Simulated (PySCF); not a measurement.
# TaI: from the state search to spectroscopic constants

What are the lowest state that PBE0 finds, the bond length, vibrational wavenumber and bond energy of TaI, and how much do these hang on the method?

Program: PySCF 2.14.0. Level of theory: Ta def2-TZVPP with ECP60, I def2-TZVPP with ECP28, scalar-relativistic core potentials. These are calculated values, not measurements.

## 1. The job

Settings of the job:

```
atoms                         : Ta, I
charge                        : 0
basis                         : Ta def2-TZVPP with ECP60, I def2-TZVPP with ECP28
Hamiltonian                   : scalar-relativistic core potentials
basis functions               : 106
electrons treated             : 38
masses in u                   : 180.9480, 126.9045
levels                        : PBE0, PBE, r²SCAN, BHandHLYP, PBEsol, r²SCANh, M06-L, CAM-B3LYP, HF, MP2, SCS-MP2
grid                          : 80 radial by 434 angular points
occupations                   : held fixed by the projection of orbital angular momentum
dissociation limit            : Ta + I, each in its ground configuration
starting distance in angstrom : 2.670
values of 2S to try           : 0, 2, 4, 6
```

Launch:

```console
$ OMP_NUM_THREADS=2 python dia.py task.json out
```

The job searches for the state first and then visits each distance with every level. Its results follow level by level.

## 2. Which determinant to follow

Unrestricted PBE0 solutions at 2.670 Å, counted from the lowest. The search isn't exhaustive.

```tsv
2Ms+1	unpaired	term	E (eV)	⟨S²⟩	⟨Lz²⟩	μ (D)
5	σ ↑, π ↑, δ ↑↑	not assigned	0.00	6.01	1.31	-3.09
5	σ ↑, π ↑↑, δ ↑	⁵Δ	0.08	6.01	4.00	-3.38
3	π ↑, δ ↑	not assigned	0.25	2.55	5.70	-2.48
3	π ↑, δ ↑	not assigned	0.42	2.03	5.12	-2.05
5	σ ↑↑, δ ↑↑	⁵Σ⁻	0.44	6.02	0.00	-0.93
3	δ ↑↑	not assigned	0.45	2.60	0.00	-0.04
```

6 of 14 solutions are listed, lowest first.

A term symbol stands only where ⟨S²⟩ and ⟨Lz²⟩ are near those of a pure state. A positive dipole means Ta(−)I(+).

Followed over a short scan are these candidates:

```tsv
2Ms+1	unpaired	R at minimum (Å)	energy at minimum (eV)
5	σ ↑, π ↑, δ ↑↑	2.66	0.00
5	σ ↑, π ↑↑, δ ↑	2.70	0.08
3	π ↑, δ ↑	2.63	0.24
3	π ↑, δ ↑	2.62	0.41
5	σ ↑↑, δ ↑↑	2.70	0.44
3	δ ↑↑	2.63	0.45
```

The search made 27 SCF attempts at the starting distance; with the short scans it took 1.7 min of wall time (2 threads of Arm Neoverse V1, shared host).

## 3. First curve: PBE0

State followed: quintet, unpaired electrons σ ↑, π ↑, δ ↑↑. The scan is laid around 2.663 Å.

Log of the SCF at 2.663 Å:

```text
******** <class 'pyscf.dft.uks_symm.SymAdaptedUKS'> ********
method = SymAdaptedUKS
initial guess = minao
damping factor = 0
level_shift factor = 0
DIIS = <class 'pyscf.scf.diis.CDIIS'>
diis_start_cycle = 1
diis_space = 10
diis_damp = 0
SCF conv_tol = 1e-09
SCF conv_tol_grad = None
SCF max_cycles = 60
direct_scf = False
max_memory 4200 MB (current use 871 MB)
number electrons alpha = 21  beta = 17
XC library pyscf.dft.libxc version 7.0.0
    S. Lehtola, C. Steigemann, M. J.T. Oliveira, and M. A.L. Marques.,  SoftwareX 7, 1–5 (2018)
XC functionals = PBE0
    C. Adamo and V. Barone.,  J. Chem. Phys. 110, 6158 (1999)
    M. Ernzerhof and G. E. Scuseria.,  J. Chem. Phys. 110, 5029 (1999)
small_rho_cutoff = 0
Overwritten attributes  get_occ get_hcore get_k get_j get_jk  of <class 'pyscf.dft.uks_symm.SymAdaptedUKS'>
<class 'pyscf.dft.uks_symm.SymAdaptedUKS'> does not have attributes  refdm
Set gradient conv threshold to 3.16228e-05
init E= -354.639182334819
cycle= 1 E= -354.63777262163  delta_E= 0.00141  |g|= 0.00173  |ddm|= 0.00566
cycle= 2 E= -354.637771624112  delta_E= 9.98e-07  |g|= 0.0023  |ddm|= 0.00574
cycle= 3 E= -354.637774723541  delta_E= -3.1e-06  |g|= 0.000405  |ddm|= 0.00319
cycle= 4 E= -354.637774791316  delta_E= -6.78e-08  |g|= 9.25e-05  |ddm|= 0.000423
cycle= 5 E= -354.637774806596  delta_E= -1.53e-08  |g|= 4.73e-05  |ddm|= 0.000287
cycle= 6 E= -354.637774815298  delta_E= -8.7e-09  |g|= 1.83e-05  |ddm|= 0.000292
cycle= 7 E= -354.637774817971  delta_E= -2.67e-09  |g|= 9.55e-06  |ddm|= 0.000172
cycle= 8 E= -354.63777481874  delta_E= -7.69e-10  |g|= 4.47e-06  |ddm|= 8.65e-05
Extra cycle  E= -354.637774818871  delta_E= -1.3e-10  |g|= 4.06e-06  |ddm|= 2.36e-05
converged SCF energy = -354.637774818871  <S^2> = 6.0124456  2S+1 = 5.0049758
```

The curve and what changes along it:

```tsv
R (Å)	E (eV)	μ (D)	Mulliken charge of Ta (e)	Mayer bond order	⟨S²⟩	HOMO (eV)	LUMO (eV)
2.2902	1.0958	-1.77	0.07	1.71	6.01	-4.49	-2.13
2.3967	0.4658	-2.08	0.13	1.57	6.01	-4.70	-2.26
2.5032	0.1352	-2.44	0.18	1.44	6.01	-4.92	-2.40
2.5831	0.0252	-2.74	0.22	1.36	6.01	-5.08	-2.51
2.6630	0.0000	-3.06	0.26	1.28	6.01	-5.25	-2.62
2.7429	0.0372	-3.39	0.29	1.22	6.01	-5.41	-2.72
2.8494	0.1547	-3.86	0.33	1.15	6.01	-5.57	-2.87
2.9826	0.3703	-4.48	0.36	1.08	6.01	-5.76	-3.04
3.1423	0.6799	-5.24	0.40	1.01	6.01	-5.97	-3.24
3.3554	1.1157	-6.29	0.43	0.94	6.01	-6.19	-3.49
```

Constants from the curve: Re = 2.651 Å, ωe = 192.5 cm⁻¹, ωexe = 0.352 cm⁻¹, αe = 7.92e-05 cm⁻¹, Be = 0.03215 cm⁻¹, De = 3.30 eV, μ = -3.01 D.

Orbitals nearest the gap at 2.663 Å:

```tsv
spin	orbital	ε (eV)	filled	made of
β	π	-37.99	yes	Ta p 100 %
β	σ	-18.77	yes	I s 96 %
β	σ	-8.76	yes	I p 80 %, Ta s 9 %, Ta d 8 %
α	π	-7.74	yes	I p 87 %, Ta d 10 %
β	π	-7.72	yes	I p 93 %
β	π	-7.58	yes	I p 94 %
α	σ	-6.23	yes	Ta s 62 %, Ta d 34 %
α	δ	-5.38	yes	Ta d 100 %
α	δ	-5.30	yes	Ta d 87 %
α	π	-5.25	yes	Ta d 77 %, I p 18 %
α	π	-2.62	no	Ta d 86 %, I p 8 %
α	σ	-2.34	no	Ta d 55 %, Ta p 28 %, I p 10 %
β	σ	-2.28	no	Ta s 91 %
β	π	-1.23	no	Ta d 91 %
```

Polarisability there: 121.6 bohr³ along the bond, 86.2 across it. Without diffuse functions these come out too small, above all across the bond.

## 4. Fields at the reference distance

The fields below are evaluated on a grid from the run's orbitals.

Frontier orbitals at PBE0 (alpha spin), with the share of their density that lies nearest to each atom:

```tsv
orbital	energy (eV)	lies on
HOMO-1	-5.30	Ta1 96 %
HOMO	-5.25	Ta1 82 %; I2 18 %
LUMO	-2.62	Ta1 89 %; I2 11 %
```

ELF in a plane through or near 2 of the atoms.

Ten even steps from '0' (0.00) to '9' (0.85):
```
0000001233321000111100000000
0000012455431111233322100000
0000013567642123556654310000
0000013577642236778776531000
0000012577642247888887642000
0000001367521368999998753100
0000000268621378866689874200
0000001489831388434347985310
0000004887872385378735886310
0000016930494484471664886410
0000016930494484471664886410
0000004887872385378835886310
0000001489831388434347985310
0000000268521378866689874200
0000001367521368999998753100
0000012577642247888887642000
0000013577642236778876531000
0000013567642123556654310000
0000012455431111233322100000
0000001233321000111100000000
```
The map spans 7.9 Å across and 5.2 Å up, centred on the molecule. Atoms in the plane (x, y in Å): Ta1 (-1.3, 0.0), I2 (1.3, 0.0).

On the surface of density 0.002 e/bohr³ the electrostatic potential runs from -0.55 V near I2 to 3.79 V near Ta1.

The spin density lies nearest to Ta1 97 %.

Core electrons inside the core potentials are missing from the density.

## 5. Higher solutions at PBE0

State 2: ⁵Δ (quintet), unpaired electrons σ ↑, π ↑↑, δ ↑, an excited solution.

Log of the SCF at 2.663 Å:

```text
[... 13 set-up lines left out, the same as in an earlier log ...]
max_memory 4200 MB (current use 942 MB)
[... 8 set-up lines left out, the same as in an earlier log ...]
init E= -354.636036529273
cycle= 1 E= -354.6347762865  delta_E= 0.00126  |g|= 0.00151  |ddm|= 0.00541
cycle= 2 E= -354.634775985052  delta_E= 3.01e-07  |g|= 0.0019  |ddm|= 0.00469
cycle= 3 E= -354.634777842187  delta_E= -1.86e-06  |g|= 0.000197  |ddm|= 0.00234
cycle= 4 E= -354.63477785571  delta_E= -1.35e-08  |g|= 9.95e-05  |ddm|= 0.000274
cycle= 5 E= -354.634777863441  delta_E= -7.73e-09  |g|= 3.33e-05  |ddm|= 0.000186
cycle= 6 E= -354.634777865201  delta_E= -1.76e-09  |g|= 6.12e-06  |ddm|= 0.000134
cycle= 7 E= -354.634777865327  delta_E= -1.27e-10  |g|= 2.43e-06  |ddm|= 3.85e-05
Extra cycle  E= -354.634777865339  delta_E= -1.15e-11  |g|= 1.91e-06  |ddm|= 9.89e-06
converged SCF energy = -354.634777865339  <S^2> = 6.0098114  2S+1 = 5.003923
```

Re = 2.686 Å, ωe = 186.6 cm⁻¹, ωexe = 0.334 cm⁻¹, αe = 7.66e-05 cm⁻¹, Be = 0.03132 cm⁻¹, μ = -3.45 D. Its minimum lies 0.08 eV above that of the lowest state.

State 3: Ms = 1 determinant of mixed spin (⟨S²⟩ = 2.55), unpaired electrons π ↑, δ ↑, an excited solution.

Log of the SCF at 2.663 Å:

```text
[... 14 set-up lines left out, the same as in an earlier log ...]
number electrons alpha = 20  beta = 18
[... 7 set-up lines left out, the same as in an earlier log ...]
init E= -354.630199524566
cycle= 1 E= -354.628729430717  delta_E= 0.00147  |g|= 0.00199  |ddm|= 0.00593
cycle= 2 E= -354.628727133033  delta_E= 2.3e-06  |g|= 0.00285  |ddm|= 0.00702
cycle= 3 E= -354.628732073897  delta_E= -4.94e-06  |g|= 0.000602  |ddm|= 0.00419
cycle= 4 E= -354.628732232103  delta_E= -1.58e-07  |g|= 8.73e-05  |ddm|= 0.000646
cycle= 5 E= -354.62873224333  delta_E= -1.12e-08  |g|= 3.6e-05  |ddm|= 0.000229
cycle= 6 E= -354.628732246812  delta_E= -3.48e-09  |g|= 1.25e-05  |ddm|= 0.000165
cycle= 7 E= -354.628732247565  delta_E= -7.53e-10  |g|= 7.74e-06  |ddm|= 8.21e-05
Extra cycle  E= -354.628732247662  delta_E= -9.79e-11  |g|= 1.03e-05  |ddm|= 3.36e-05
converged SCF energy = -354.628732247662  <S^2> = 2.5529333  2S+1 = 3.3483926
```

Re = 2.621 Å, ωe = 201.6 cm⁻¹; the determinant mixes terms (⟨S²⟩ = 2.55, ⟨Lz²⟩ = 5.69), so these belong to no real state. Its minimum lies 0.24 eV above that of the lowest state.

State 4: triplet, unpaired electrons π ↑, δ ↑, an excited solution.

The SCF at the reference distance, 2.663 Å, printed:

```text
[... 22 set-up lines left out, the same as in an earlier log ...]
init E= -354.623824613649
cycle= 1 E= -354.622328506556  delta_E= 0.0015  |g|= 0.00207  |ddm|= 0.00621
cycle= 2 E= -354.622325275541  delta_E= 3.23e-06  |g|= 0.00311  |ddm|= 0.00782
cycle= 3 E= -354.622331431779  delta_E= -6.16e-06  |g|= 0.000676  |ddm|= 0.00482
cycle= 4 E= -354.622331634469  delta_E= -2.03e-07  |g|= 8.53e-05  |ddm|= 0.000702
cycle= 5 E= -354.622331655208  delta_E= -2.07e-08  |g|= 5.73e-05  |ddm|= 0.000362
cycle= 6 E= -354.622331672188  delta_E= -1.7e-08  |g|= 2.84e-05  |ddm|= 0.000418
cycle= 7 E= -354.622331682449  delta_E= -1.03e-08  |g|= 1.96e-05  |ddm|= 0.00039
cycle= 8 E= -354.622331688312  delta_E= -5.86e-09  |g|= 8.26e-06  |ddm|= 0.000381
cycle= 9 E= -354.62233168997  delta_E= -1.66e-09  |g|= 3.14e-06  |ddm|= 0.000294
cycle= 10 E= -354.622331690014  delta_E= -4.45e-11  |g|= 7.56e-07  |ddm|= 4.55e-05
Extra cycle  E= -354.622331690015  delta_E= -1.02e-12  |g|= 9.44e-07  |ddm|= 2.93e-06
converged SCF energy = -354.622331690015  <S^2> = 2.0263475  2S+1 = 3.0175139
```

Re = 2.612 Å, ωe = 203.1 cm⁻¹; the determinant mixes terms (⟨S²⟩ = 2.02, ⟨Lz²⟩ = 5.12), so these belong to no real state. Its minimum lies 0.41 eV above that of the lowest state.

Energy (eV) from the lowest point of the lowest state:

```tsv
R (Å)	lowest	state 2	state 3	state 4
2.290	1.096	1.369	1.201	1.331
2.397	0.466	0.669	0.616	0.761
2.503	0.135	0.282	0.326	0.484
2.583	0.025	0.137	0.245	0.411
2.663	0.000	0.082	0.246	0.420
2.743	0.037	0.093	0.308	0.488
2.849	0.155	0.183	0.456	0.642
2.983	0.370	0.372	0.706	0.894
3.142	0.680	0.660	1.053	1.236
3.355	1.116	1.079	1.532	1.694
```

## 6. PBE

Log of the SCF at 2.663 Å:

```text
[... 13 set-up lines left out, the same as in an earlier log ...]
max_memory 4200 MB (current use 944 MB)
[... 3 set-up lines left out, the same as in an earlier log ...]
XC functionals = PBE
    J. P. Perdew, K. Burke, and M. Ernzerhof.,  Phys. Rev. Lett. 77, 3865 (1996)
    J. P. Perdew, K. Burke, and M. Ernzerhof.,  Phys. Rev. Lett. 78, 1396 (1997)
    J. P. Perdew, K. Burke, and M. Ernzerhof.,  Phys. Rev. Lett. 77, 3865 (1996)
    J. P. Perdew, K. Burke, and M. Ernzerhof.,  Phys. Rev. Lett. 78, 1396 (1997)
[... 2 set-up lines left out, the same as in an earlier log ...]
init E= -354.645245499779
cycle= 1 E= -354.645756111854  delta_E= -0.000511  |g|= 0.0497  |ddm|= 0.19
cycle= 2 E= -354.634553825079  delta_E= 0.0112  |g|= 0.133  |ddm|= 0.252
cycle= 3 E= -354.647577272884  delta_E= -0.013  |g|= 0.0109  |ddm|= 0.185
cycle= 4 E= -354.647629337485  delta_E= -5.21e-05  |g|= 0.00153  |ddm|= 0.0136
cycle= 5 E= -354.647629831397  delta_E= -4.94e-07  |g|= 0.000738  |ddm|= 0.00161
cycle= 6 E= -354.647630267713  delta_E= -4.36e-07  |g|= 0.000119  |ddm|= 0.00116
cycle= 7 E= -354.647630272394  delta_E= -4.68e-09  |g|= 6.9e-05  |ddm|= 0.00027
cycle= 8 E= -354.647630276313  delta_E= -3.92e-09  |g|= 9.95e-06  |ddm|= 0.00012
cycle= 9 E= -354.647630276379  delta_E= -6.61e-11  |g|= 4.58e-06  |ddm|= 2.42e-05
Extra cycle  E= -354.647630276374  delta_E= 5.34e-12  |g|= 5.45e-06  |ddm|= 1.46e-05
converged SCF energy = -354.647630276374  <S^2> = 6.0157067  2S+1 = 5.0062787
```

Re = 2.650 Å, ωe = 190.5 cm⁻¹, ωexe = 0.368 cm⁻¹, αe = 8.2e-05 cm⁻¹, Be = 0.03217 cm⁻¹, De = 3.38 eV, μ = -2.46 D.

## 7. r²SCAN

Log of the SCF at 2.663 Å:

```text
[... 17 set-up lines left out, the same as in an earlier log ...]
XC functionals = R2SCAN
    J. W. Furness, A. D. Kaplan, J. Ning, J. P. Perdew, and J. Sun.,  J. Phys. Chem. Lett. 11, 8208-8215 (2020)
    J. W. Furness, A. D. Kaplan, J. Ning, J. P. Perdew, and J. Sun.,  J. Phys. Chem. Lett. 11, 9248-9248 (2020)
    J. W. Furness, A. D. Kaplan, J. Ning, J. P. Perdew, and J. Sun.,  J. Phys. Chem. Lett. 11, 8208-8215 (2020)
    J. W. Furness, A. D. Kaplan, J. Ning, J. P. Perdew, and J. Sun.,  J. Phys. Chem. Lett. 11, 9248-9248 (2020)
[... 2 set-up lines left out, the same as in an earlier log ...]
init E= -354.78367125102
cycle= 1 E= -354.784785717055  delta_E= -0.00111  |g|= 0.0115  |ddm|= 0.147
cycle= 2 E= -354.784519536762  delta_E= 0.000266  |g|= 0.0222  |ddm|= 0.0457
cycle= 3 E= -354.784876969186  delta_E= -0.000357  |g|= 0.00466  |ddm|= 0.0332
cycle= 4 E= -354.784886354379  delta_E= -9.39e-06  |g|= 0.00084  |ddm|= 0.00452
cycle= 5 E= -354.784886934562  delta_E= -5.8e-07  |g|= 0.000518  |ddm|= 0.00228
cycle= 6 E= -354.784887114706  delta_E= -1.8e-07  |g|= 0.000188  |ddm|= 0.00116
cycle= 7 E= -354.784887139857  delta_E= -2.52e-08  |g|= 3.94e-05  |ddm|= 0.000372
cycle= 8 E= -354.784887141166  delta_E= -1.31e-09  |g|= 1.73e-05  |ddm|= 0.000127
cycle= 9 E= -354.784887141293  delta_E= -1.27e-10  |g|= 4.01e-06  |ddm|= 2e-05
Extra cycle  E= -354.784887141262  delta_E= 3.07e-11  |g|= 8.45e-06  |ddm|= 1.27e-05
converged SCF energy = -354.784887141262  <S^2> = 6.0173873  2S+1 = 5.0069501
```

Re = 2.660 Å, ωe = 189.9 cm⁻¹, ωexe = 0.357 cm⁻¹, αe = 8e-05 cm⁻¹, Be = 0.03193 cm⁻¹, De = 3.53 eV, μ = -2.95 D. 92 s of CPU time for 12 points, integrals apart.

(Part 1 of 2 ends here.)
